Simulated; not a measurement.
# SbAu2: one candidate structure, part 3 of 3

Aim: relax SbAu2 from this start, marcasite type (Pnnm, No. 58), and see where it ends.

DFT PBE, scalar-relativistic, plane waves, PAW. The steps go on from the part before.

### 5 The relaxation

input.yaml reads:

```yaml
crystal:
  lattice:
    - [-1.8336695488, 1.8841585014, 4.4962476969]
    - [1.8336695488, -1.8841585014, 4.4962476969]
    - [1.8336695488, 1.8841585014, -4.4962476969]
  atoms:
    - { symbol: Sb, position: [0.0, 0.0, 0.0] }
    - { symbol: Au, position: [0.6696063587, 0.6696063587, 0.0] }
    - { symbol: Au, position: [0.3303936413, 0.3303936413, 0.0] }
basis:
  ecutwfc: 420
kpoints:
  mp_grid: { grid: [18, 18, 18] }
hamiltonian:
  xc: pbe
scf:
  occupations: { method: gaussian, width: 0.1 }
output:
  forces: true
  stress: true
  eigenvalues: true
  write_density: true
  write_potential: true
  elf: true
  volumetric_format: npy
relax:
  adjacent_minimum: "off"
  f_tol: 0.01
  max_steps: 80
  cell: { stress_tol: 0.05 }
```

Command:

```console
> dft run input.yaml --threads 1 --pin off --max-ram 2560MiB --backend cpu --events-out ev --progress --plain --runs-dir out
```

The log of the run:

```text
Warning: RAYON_NUM_THREADS=1 ignored (pool sized by the plan → 1); use --threads N
Engine: dft, x86_64-unknown-linux-gnu
Pseudopotentials: kind: paw
Pseudopotential: Sb, paw, valence charge 15, recommended cutoff 420 eV (normal), Sb.paw
Pseudopotential: Au, paw, valence charge 19, recommended cutoff 420 eV (normal), Au.paw
Functional definition: PBE
  parameter kappa = 0.804
  parameter beta = 0.06672455060314922
  exchange = pbe_x(kappa = kappa, mu = beta*pi^2/3)
  correlation = pbe_c(beta = beta)
Crystal: 3 atoms, lattice volume = 62.137 Å³
Basis set: ecut = 420 eV, 1227 PW (Γ), exchange–correlation on 72×72×72 points (8 copies of the dense FFT grid, shifted against one another)
Bands: 32, of which v1, the nominal top of the filled ones, is band 27 counted from 1 (26 counted from 0)
Symmetry: 8 space group operations
Space group: Immm (ITA 71), of the structure as read, at distance tolerance 4.0e-5 Å
k-points: 865 of 5832
Non-local potential: Sb, projectors of the file, l = 0: 2, l = 1: 2, l = 2: 2, l = 3: 2
Non-local potential: Au, projectors of the file, l = 0: 3, l = 1: 2, l = 2: 2, l = 3: 1
PAW form: soft (Blöchl's): semilocal exchange-correlation on the pseudo side does not see the compensation charge
PAW one-centre angular grid: Sb, 590 points (default); XC on 64 Gauss nodes
PAW one-centre angular grid: Au, 590 points (default); XC on 64 Gauss nodes
Initial density: superposition of atomic densities (neutral atoms: chi_scale 0, normalization atom), corrected by the library's trained network
Initial wavefunctions: pseudopotential atomic-orbital guess
Functional: x = pbe(κ = 0.804, μ = 0.2195149727645171), c = pbe(β = 0.06672455060314922)
SCF iter   1: F=—  HF=-32782.944166 eV  |F-HF|=—  |Δ(HF+E_count)|=         —  Δρ=2.28e-3  dr2=3.66e-3  ethr=1.77e-3  ⟨swp⟩=6.3  Hψ=108442  notcnv=0
preconditioner: auto → Kerker (q_TF=auto, 2.657 Å⁻¹)  [metal: Δε(μ)=0.002 eV  Ē_g=8.932 eV  σ=0.100 eV  W_gap=0.01  n_scr=14 (ndim 8)  ℏωp=24.5 eV  f_vac=0.000  D(μ)=1.31/eV (n_scr^D=10)]
SCF iter   2: F=—  HF=-32782.943234 eV  |F-HF|=—  |Δ(HF+E_count)|=   9.32e-4  Δρ=1.16e-3  dr2=9.51e-4  ethr=6.91e-6  ⟨swp⟩=2.1  Hψ=45479  notcnv=0
SCF iter   3: F=—  HF=-32782.943223 eV  |F-HF|=—  |Δ(HF+E_count)|=   1.09e-5  Δρ=3.04e-4  dr2=9.11e-5  ethr=1.79e-6  ⟨swp⟩=2.0  Hψ=36411  notcnv=0
SCF iter   4: F=—  HF=-32782.943217 eV  |F-HF|=—  |Δ(HF+E_count)|=   6.02e-6  Δρ=7.14e-5  dr2=4.41e-6  ethr=1.72e-7  ⟨swp⟩=2.0  Hψ=38266  notcnv=0
SCF iter   5: F=—  HF=-32782.943216 eV  |F-HF|=—  |Δ(HF+E_count)|=   7.98e-7  Δρ=2.02e-5  dr2=3.05e-7  ethr=8.33e-9  ⟨swp⟩=2.0  Hψ=38473  notcnv=0
SCF iter   6: F=-32782.943216 eV  HF=-32782.943216 eV  |F-HF|=3.13e-9  |Δ(HF+E_count)|=   1.14e-8  Δρ=5.57e-6  dr2=1.88e-8  ethr=1.89e-10  ⟨swp⟩=11.8  Hψ=191355  notcnv=0
SCF 1 converged in 6 iterations: F = -32782.943216 eV  dr2 = 1.88e-8
relax step   1: F+E_penalty+E_count = -32782.94321631 eV  Δ(F+E_penalty+E_count) = +0.000e0 eV  max|allowed force component| = 2.782e-2 eV/Å  Δτ_max = 0.0000 Å  P = +0.044 GPa  Ω = 62.137 Å³  (6 SCF iters, dr2 threshold 1.00e-7 eV, accepted)
Crystal: 3 atoms, lattice volume = 62.283 Å³
Initial density: handed on by an earlier stage of this run
Initial wavefunctions: those handed on with the density
iter 1 solved again at ethr=1.78e-6 eV; its pass at ethr=3.10e-3 eV (dr2=9.42e-4 eV) is discarded
SCF iter   1: F=—  HF=-32782.949425 eV  |F-HF|=—  |Δ(HF+E_count)|=         —  Δρ=1.37e-3  dr2=9.55e-4  ethr=1.78e-6  ⟨swp⟩=2.4  Hψ=153001  notcnv=0
preconditioner: auto → Kerker (q_TF=auto, 2.656 Å⁻¹)  [metal: Δε(μ)=0.001 eV  Ē_g=8.945 eV  σ=0.100 eV  W_gap=0.00  n_scr=14 (ndim 8)  ℏωp=24.4 eV  f_vac=0.000  D(μ)=1.24/eV (n_scr^D=10)]
SCF iter   2: F=—  HF=-32782.949269 eV  |F-HF|=—  |Δ(HF+E_count)|=   1.56e-4  Δρ=7.98e-4  dr2=3.57e-4  ethr=1.78e-6  ⟨swp⟩=1.0  Hψ=27680  notcnv=0
SCF iter   3: F=—  HF=-32782.949201 eV  |F-HF|=—  |Δ(HF+E_count)|=   6.80e-5  Δρ=9.95e-5  dr2=4.00e-6  ethr=6.73e-7  ⟨swp⟩=2.0  Hψ=38565  notcnv=0
SCF iter   4: F=—  HF=-32782.949199 eV  |F-HF|=—  |Δ(HF+E_count)|=   1.79e-6  Δρ=2.90e-5  dr2=7.00e-7  ethr=5.66e-10  ⟨swp⟩=11.0  Hψ=209135  notcnv=0
SCF iter   5: F=-32782.949199 eV  HF=-32782.949199 eV  |F-HF|=3.72e-8  |Δ(HF+E_count)|=   1.63e-8  Δρ=9.78e-6  dr2=8.90e-8  ethr=5.66e-10  ⟨swp⟩=8.9  Hψ=173938  notcnv=0
SCF 2 converged in 5 iterations: F = -32782.949199 eV  dr2 = 8.90e-8
relax step   2: F+E_penalty+E_count = -32782.94919913 eV  Δ(F+E_penalty+E_count) = -5.983e-3 eV  max|allowed force component| = 3.613e-2 eV/Å  Δτ_max = 0.0065 Å  P = -0.111 GPa  Ω = 62.283 Å³  energy of the carried Pulay correction = -4.402e-5 eV  (5 SCF iters, dr2 threshold 3.00e-7 eV, accepted)
Crystal: 3 atoms, lattice volume = 62.240 Å³
Basis set: ecut = 420 eV, 1215 PW (Γ), exchange–correlation on 72×72×72 points (8 copies of the dense FFT grid, shifted against one another)
iter 1 solved again at ethr=1.97e-6 eV; its pass at ethr=3.10e-3 eV (dr2=1.04e-3 eV) is discarded
SCF iter   1: F=—  HF=-32782.955075 eV  |F-HF|=—  |Δ(HF+E_count)|=         —  Δρ=1.35e-3  dr2=9.69e-4  ethr=1.97e-6  ⟨swp⟩=2.1  Hψ=152789  notcnv=0
preconditioner: auto → Kerker (q_TF=auto, 2.656 Å⁻¹)  [metal: Δε(μ)=0.000 eV  Ē_g=8.968 eV  σ=0.100 eV  W_gap=0.00  n_scr=14 (ndim 8)  ℏωp=24.5 eV  f_vac=0.000  D(μ)=1.23/eV (n_scr^D=10)]
SCF iter   2: F=—  HF=-32782.954921 eV  |F-HF|=—  |Δ(HF+E_count)|=   1.54e-4  Δρ=7.98e-4  dr2=3.68e-4  ethr=1.83e-6  ⟨swp⟩=1.0  Hψ=27680  notcnv=0
SCF iter   3: F=—  HF=-32782.954851 eV  |F-HF|=—  |Δ(HF+E_count)|=   7.07e-5  Δρ=1.08e-4  dr2=6.23e-6  ethr=6.95e-7  ⟨swp⟩=2.0  Hψ=38908  notcnv=0
SCF iter   4: F=—  HF=-32782.954851 eV  |F-HF|=—  |Δ(HF+E_count)|=   8.40e-7  Δρ=3.42e-5  dr2=1.00e-6  ethr=1.18e-8  ⟨swp⟩=2.0  Hψ=43483  notcnv=0
SCF iter   5: F=-32782.954851 eV  HF=-32782.954851 eV  |F-HF|=2.62e-8  |Δ(HF+E_count)|=   3.25e-8  Δρ=1.07e-5  dr2=8.93e-8  ethr=5.66e-10  ⟨swp⟩=9.9  Hψ=196593  notcnv=0
SCF 3 converged in 5 iterations: F = -32782.954851 eV  dr2 = 8.93e-8
relax step   3: F+E_penalty+E_count = -32782.95485141 eV  Δ(F+E_penalty+E_count) = -5.652e-3 eV  max|allowed force component| = 1.373e-2 eV/Å  Δτ_max = 0.0080 Å  P = +0.136 GPa  Ω = 62.240 Å³  energy of the carried Pulay correction = -3.110e-5 eV  (5 SCF iters, dr2 threshold 3.00e-7 eV, accepted)
[... 11 lines left out ...]
relax step   4: F+E_penalty+E_count = -32782.95591784 eV  Δ(F+E_penalty+E_count) = -1.066e-3 eV  max|allowed force component| = 1.585e-2 eV/Å  Δτ_max = 0.0082 Å  P = -1.048 GPa  Ω = 63.485 Å³  energy of the carried Pulay correction = -4.010e-4 eV  (6 SCF iters, dr2 threshold 3.00e-7 eV, accepted)
[... 10 lines left out ...]
relax step   5: F+E_penalty+E_count = -32782.95440588 eV  Δ(F+E_penalty+E_count) = +1.512e-3 eV  max|allowed force component| = 4.179e-3 eV/Å  Δτ_max = 0.0016 Å  P = +1.203 GPa  Ω = 62.241 Å³  energy of the carried Pulay correction = -3.146e-5 eV  (5 SCF iters, dr2 threshold 3.00e-7 eV, rejected (line search))
[... 14 lines left out ...]
relax step   6: F+E_penalty+E_count = -32782.95886331 eV  Δ(F+E_penalty+E_count) = -2.945e-3 eV  max|allowed force component| = 2.606e-4 eV/Å  Δτ_max = 0.0006 Å  P = -0.089 GPa  Ω = 62.779 Å³  energy of the carried Pulay correction = -1.921e-4 eV  (9 SCF iters, accepted)
[... 8 lines left out ...]
relax step   7: F+E_penalty+E_count = -32782.95909053 eV  Δ(F+E_penalty+E_count) = -2.272e-4 eV  max|allowed force component| = 8.816e-4 eV/Å  Δτ_max = 0.0008 Å  P = +0.041 GPa  Ω = 62.643 Å³  energy of the carried Pulay correction = -1.515e-4 eV  (4 SCF iters, dr2 threshold 1.17e-7 eV, accepted)
[... 8 lines left out ...]
relax step   8: F+E_penalty+E_count = -32782.95913991 eV  Δ(F+E_penalty+E_count) = -4.939e-5 eV  max|allowed force component| = 5.599e-5 eV/Å  Δτ_max = 0.0001 Å  P = +0.001 GPa  Ω = 62.660 Å³  energy of the carried Pulay correction = -1.567e-4 eV  (4 SCF iters, dr2 threshold 1.58e-8 eV, accepted)
Initial wavefunctions: pseudopotential atomic-orbital guess (no wavefunctions were taken with the density)
iter 1 solved again at ethr=1.67e-8 eV; its pass at ethr=3.10e-3 eV (dr2=8.87e-6 eV) is discarded
SCF iter   1: F=—  HF=-32782.959026 eV  |F-HF|=—  |Δ(HF+E_count)|=         —  Δρ=2.72e-4  dr2=1.54e-6  ethr=1.67e-8  ⟨swp⟩=4.0  Hψ=188149  notcnv=0
preconditioner: auto → Kerker (q_TF=auto, 2.653 Å⁻¹)  [metal: Δε(μ)=0.000 eV  Ē_g=8.956 eV  σ=0.100 eV  W_gap=0.00  n_scr=14 (ndim 8)  ℏωp=24.4 eV  f_vac=0.000  D(μ)=1.48/eV (n_scr^D=10)]
SCF iter   2: F=—  HF=-32782.959186 eV  |F-HF|=—  |Δ(HF+E_count)|=   1.60e-4  Δρ=1.38e-4  dr2=3.96e-7  ethr=2.90e-9  ⟨swp⟩=1.0  Hψ=27681  notcnv=0
SCF iter   3: F=—  HF=-32782.959241 eV  |F-HF|=—  |Δ(HF+E_count)|=   5.56e-5  Δρ=2.60e-6  dr2=1.41e-9  ethr=7.46e-10  ⟨swp⟩=2.3  Hψ=41532  notcnv=0
SCF iter   4: F=—  HF=-32782.959241 eV  |F-HF|=—  |Δ(HF+E_count)|=   5.33e-9  Δρ=8.38e-7  dr2=2.46e-10  ethr=2.67e-12  ⟨swp⟩=2.0  Hψ=50476  notcnv=0
SCF iter   5: F=—  HF=-32782.959241 eV  |F-HF|=—  |Δ(HF+E_count)|=  1.24e-10  Δρ=2.13e-7  dr2=3.08e-11  ethr=1.00e-12  ⟨swp⟩=1.0  Hψ=27680  notcnv=0
SCF iter   6: F=-32782.959241 eV  HF=-32782.959241 eV  |F-HF|=0.00e0  |Δ(HF+E_count)|=  7.28e-12  Δρ=5.66e-8  dr2=2.85e-12  ethr=1.00e-12  ⟨swp⟩=5.6  Hψ=112969  notcnv=0
SCF 9 converged in 6 iterations: F = -32782.959241 eV  dr2 = 2.85e-12
relax step   9: F+E_penalty+E_count = -32782.95924124 eV  Δ(F+E_penalty+E_count) = -1.013e-4 eV  max|allowed force component| = 5.453e-5 eV/Å  Δτ_max = 0.0000 Å  P = -0.002 GPa  Ω = 62.660 Å³  stress off target by 1.04e-2 GPa  SCF on the basis re-selected at this cell (its energy is not comparable with the rows above)  (6 SCF iters)
basis re-selected at this cell: Δ(F+E_penalty+E_count) = -1.013e-4 eV, ΔP = -0.003 GPa vs the last step (what re-selecting the basis moved, of the pressure what is left beyond the Pulay correction that the steps carried, after the strain that the cell walked since its last selection, with what the two solves' SCF thresholds leave and, on support functions, any second-order correction that the steps lacked; it is no measure of the basis error at this ecutwfc). This SCF's stress stands 1.04e-2 GPa from its target on what of the cell is left free (relax.cell.stress_tol is 5.00e-2 GPa) and its largest allowed force component is 5.45e-5 eV/Å (relax.f_tol is 1.00e-2 eV/Å): within both
SCF converged after 6 iterations
Free energy (F): -32782.959241 eV
Harris-Foulkes:  -32782.959241 eV  (|F-HF|=0.00e0)
Internal energy: -32782.951849 eV  (E = F + TS)
E sigma→0 (E₀):  -32782.955545 eV
Entropy (-TS):   -0.007392 eV (-2.464 meV/atom)
Fermi energy:    16.263909 eV
--- Per-component energies (eV) ---
  E_band       = -666.226272
  E_kinetic    = 1415.573629
  E_local      = -5354.897942  (includes V_loc(G=0)·N_el)
  E_nonlocal   = 509.248455
  E_hartree    = 2313.650193
  E_xc         = -594.453724
  E_vxc        = -646.620846  (∫ρ·V_xc dr)
  E_paw        = -23988.127405  (= ΣΔE_a)
  E_vpaw       = -1216.832825  (= ΣTr[D̂ρ^β])
  E_aug_tail   = 0.002841  (compensation charges beyond the density's cutoff)
  E_ewald      = -7083.947897
  E_smearing   = -0.007392  (= −TS)
  E_closure    = 0.000000  (closes the sum)
  Σ components = -32782.959241   (vs F -32782.959241, Δ=0.00e0)
--- Forces (eV/Å), atoms counted from 1 ---
  atom   1  Sb     0.00000000     0.00000000     0.00000000
  atom   2  Au     0.00000000     0.00000000     0.00005453
  atom   3  Au     0.00000000     0.00000000    -0.00005453
  max |Σ_I F_I| component: 1.36e-20 eV/Å
--- Stress (GPa, compression-positive) ---
        0.003721       0.000000       0.000000
        0.000000      -0.010395       0.000000
        0.000000       0.000000       0.001531
  P = ⅓ Tr σ = -0.0017 GPa (-0.017 kbar)
--- Band table (eV; the first three rows and the last of 865) ---
  k-point 0: bands = ["-89.4395", "-89.4344", "-40.9800", "-40.9055", "-40.8652", "-40.8649", "-40.8303", "-40.8301", "-13.2658", "-13.2467", "-13.2349", "-13.2267", "-13.2267", "4.3698", "10.2540", "10.9834", "11.3104", "11.3139", "11.3549", "11.4130", "12.0981", "12.0999", "12.2972", "13.1185", "14.2026", "17.0430", "18.1559", "18.1620", "19.0386", "20.2298", "21.3732", "21.3873"]
  k-point 1: bands = ["-89.4395", "-89.4344", "-40.9798", "-40.9063", "-40.8653", "-40.8633", "-40.8315", "-40.8301", "-13.2649", "-13.2470", "-13.2347", "-13.2270", "-13.2269", "4.4301", "10.2871", "11.0066", "11.0067", "11.2440", "11.3788", "11.6373", "12.0642", "12.1032", "12.3418", "13.1355", "14.3162", "17.0563", "17.4228", "18.0478", "19.4553", "19.8511", "21.2035", "22.3664"]
  k-point 2: bands = ["-89.4393", "-89.4345", "-40.9794", "-40.9081", "-40.8659", "-40.8587", "-40.8352", "-40.8300", "-13.2625", "-13.2478", "-13.2338", "-13.2276", "-13.2273", "4.6068", "10.3849", "10.6804", "11.0741", "11.0770", "11.3955", "11.8021", "11.9572", "12.1170", "12.4403", "13.1791", "14.5372", "16.6029", "17.0599", "17.7678", "18.5858", "20.7365", "20.9636", "23.2420"]
  k-point 864: bands = ["-89.4376", "-89.4363", "-40.9621", "-40.9236", "-40.8700", "-40.8698", "-40.8254", "-40.8252", "-13.2659", "-13.2465", "-13.2368", "-13.2270", "-13.2270", "5.3817", "8.5788", "10.5981", "10.7267", "11.3423", "11.3448", "11.5187", "12.6202", "12.7368", "12.7374", "12.9751", "13.0101", "15.6622", "15.6733", "17.5339", "21.9315", "22.7751", "25.7656", "25.7725"]
--- Relaxed structure (8 steps of the walk, 7 accepted, 1 SCFs on fresh bases) ---
  F+E_penalty+E_count = -32782.95924124 eV   max|allowed force component| = 5.453e-5 eV/Å   (the final SCF, on the basis selected at the relaxed cell)
  cell:  # Å, volume = 62.6603 Å³
    - [-1.9023389486457154, 1.903690249619162, 4.325621971869392]
    - [1.9023389486457154, -1.903690249619162, 4.325621971869392]
    - [1.9023389486457154, 1.903690249619162, -4.325621971869392]
  atoms:
    - { symbol: Sb, position: [-4.018914754307322e-21, -4.0189147543076724e-21, -2.8172078097220027e-34] }
    - { symbol: Au, position: [0.6670947185973283, 0.6670947185973283, 3.855758123018144e-19] }
    - { symbol: Au, position: [0.33290528140267134, 0.33290528140267134, -3.2006601234713954e-19] }
```

Run time: 6.4 min. Hardware: 1 thread of Intel Xeon 6975P-C (Granite Rapids), shared host; peak memory 1.4 GiB.

Step by step:

| step | energy from step 1 (eV/cell) | largest force component (eV/Å) | pressure (GPa) | volume (Å³) |
| --- | --- | --- | --- | --- |
| 1 | 0.0000 | 0.0278 | 0.04 | 62.14 |
| 2 | -0.0060 | 0.0361 | -0.11 | 62.28 |
| 3 | -0.0116 | 0.0137 | 0.14 | 62.24 |
| 4 | -0.0127 | 0.0159 | -1.05 | 63.49 |
| 5 | -0.0112 | 0.0042 | 1.20 | 62.24 |
| 6 | -0.0156 | 0.0003 | -0.09 | 62.78 |
| 7 | -0.0159 | 0.0009 | 0.04 | 62.64 |
| 8 | -0.0159 | 0.0001 | 0.00 | 62.66 |
| 9 | -0.0160 | 0.0001 | 0.00 | 62.66 |

Step 1 is the start. Step 9 repeats the geometry before it on a plane-wave basis chosen anew for that cell, so its energy need not be comparable with the rows above. Step 5 was tried and not accepted.

Lengths and angles in the start's conventional setting:

|  | before | after | change |
| --- | --- | --- | --- |
| a (Å) | 3.667 | 3.805 | +3.7 % |
| b (Å) | 3.768 | 3.807 | +1.0 % |
| c (Å) | 8.992 | 8.651 | -3.8 % |
| volume (Å³/atom) | 20.71 | 20.89 | +0.8 % |
| shortest distance (Å) | 2.971 | 2.880 | -3.1 % |
| space group (0.01 Å) | Immm | I4/mmm | changed |

Forces and stress were held to the start's 8 operations: a distortion of lower symmetry was not tested.

Axes a, b and c in the maps are those of this run's conventional cell (a, b, c = 3.805, 3.807, 8.651 Å).

Density in a lattice plane of the grid's cell (edges 3.80 and 8.65 Å, at 0.000 of the third edge), which holds Sb and Au.

Values in e/Å³, 12 rows by 6 columns:
```
 1.92  0.63  0.16  0.08  0.16  0.63
 0.32  0.21  0.11  0.08  0.11  0.21
 3.51  1.02  0.16  0.08  0.16  1.03
14.60  4.94  0.29  0.08  0.29  4.94
 3.55  1.08  0.18  0.09  0.18  1.08
 0.29  0.21  0.11  0.09  0.11  0.21
 3.55  1.08  0.18  0.09  0.18  1.08
14.60  4.94  0.29  0.08  0.29  4.94
 3.51  1.03  0.16  0.08  0.16  1.02
 0.32  0.21  0.11  0.08  0.11  0.21
 1.92  0.63  0.16  0.08  0.16  0.63
23.09  2.93  0.23  0.09  0.23  2.93
```
Columns run along the first of these edges and rows up along the second, over one cell in 6 and 12 even steps from the bottom left corner. Atoms in the plane (fractional): Sb at (0.00, 0.00), Au at (0.00, 0.67), Au at (0.00, 0.33).

ELF in the same plane.

Values, 12 rows by 6 columns:
```
0.25 0.35 0.28 0.10 0.28 0.35
0.33 0.28 0.15 0.09 0.15 0.28
0.50 0.37 0.19 0.10 0.19 0.37
0.77 0.55 0.26 0.09 0.26 0.55
0.49 0.37 0.22 0.10 0.22 0.37
0.23 0.22 0.17 0.10 0.17 0.22
0.49 0.37 0.22 0.10 0.22 0.37
0.77 0.55 0.26 0.09 0.26 0.55
0.50 0.37 0.19 0.10 0.19 0.37
0.33 0.28 0.15 0.09 0.15 0.28
0.25 0.35 0.28 0.10 0.28 0.35
0.00 0.18 0.35 0.10 0.35 0.18
```
Columns run along the first of these edges and rows up along the second, over one cell in 6 and 12 even steps from the bottom left corner. Atoms in the plane (fractional): Sb at (0.00, 0.00), Au at (0.00, 0.67), Au at (0.00, 0.33).

Both are smooth fields of the valence electrons: close to the nuclei they are not physical.

### 6 Results

The summary covers parts 1 to 3. Changes of volume or cell count from the first structure of part 1.

Formation energies count from the elements, computed with the same settings in runs not shown here.

```
                          quantity                                                                      value
               cell (conventional)  a = 3.806 Å, b = 3.806 Å, c = 8.651 Å, α = 90.00°, β = 90.00°, γ = 90.00°
                       space group                                                           I4/mmm (No. 139)
                            volume                                                              20.89 Å³/atom
                   gap on the mesh                                                               none (metal)
formation energy from the elements                                                             +0.062 eV/atom
```

**Reading.** The structure ended in another space group than at the start: Pnnm to I4/mmm. The formation energy of +0.06 eV/atom is positive, so the elements lie lower than this structure; another structure of the compound can lie lower. Spin-orbit coupling is left out for Au, Sb.
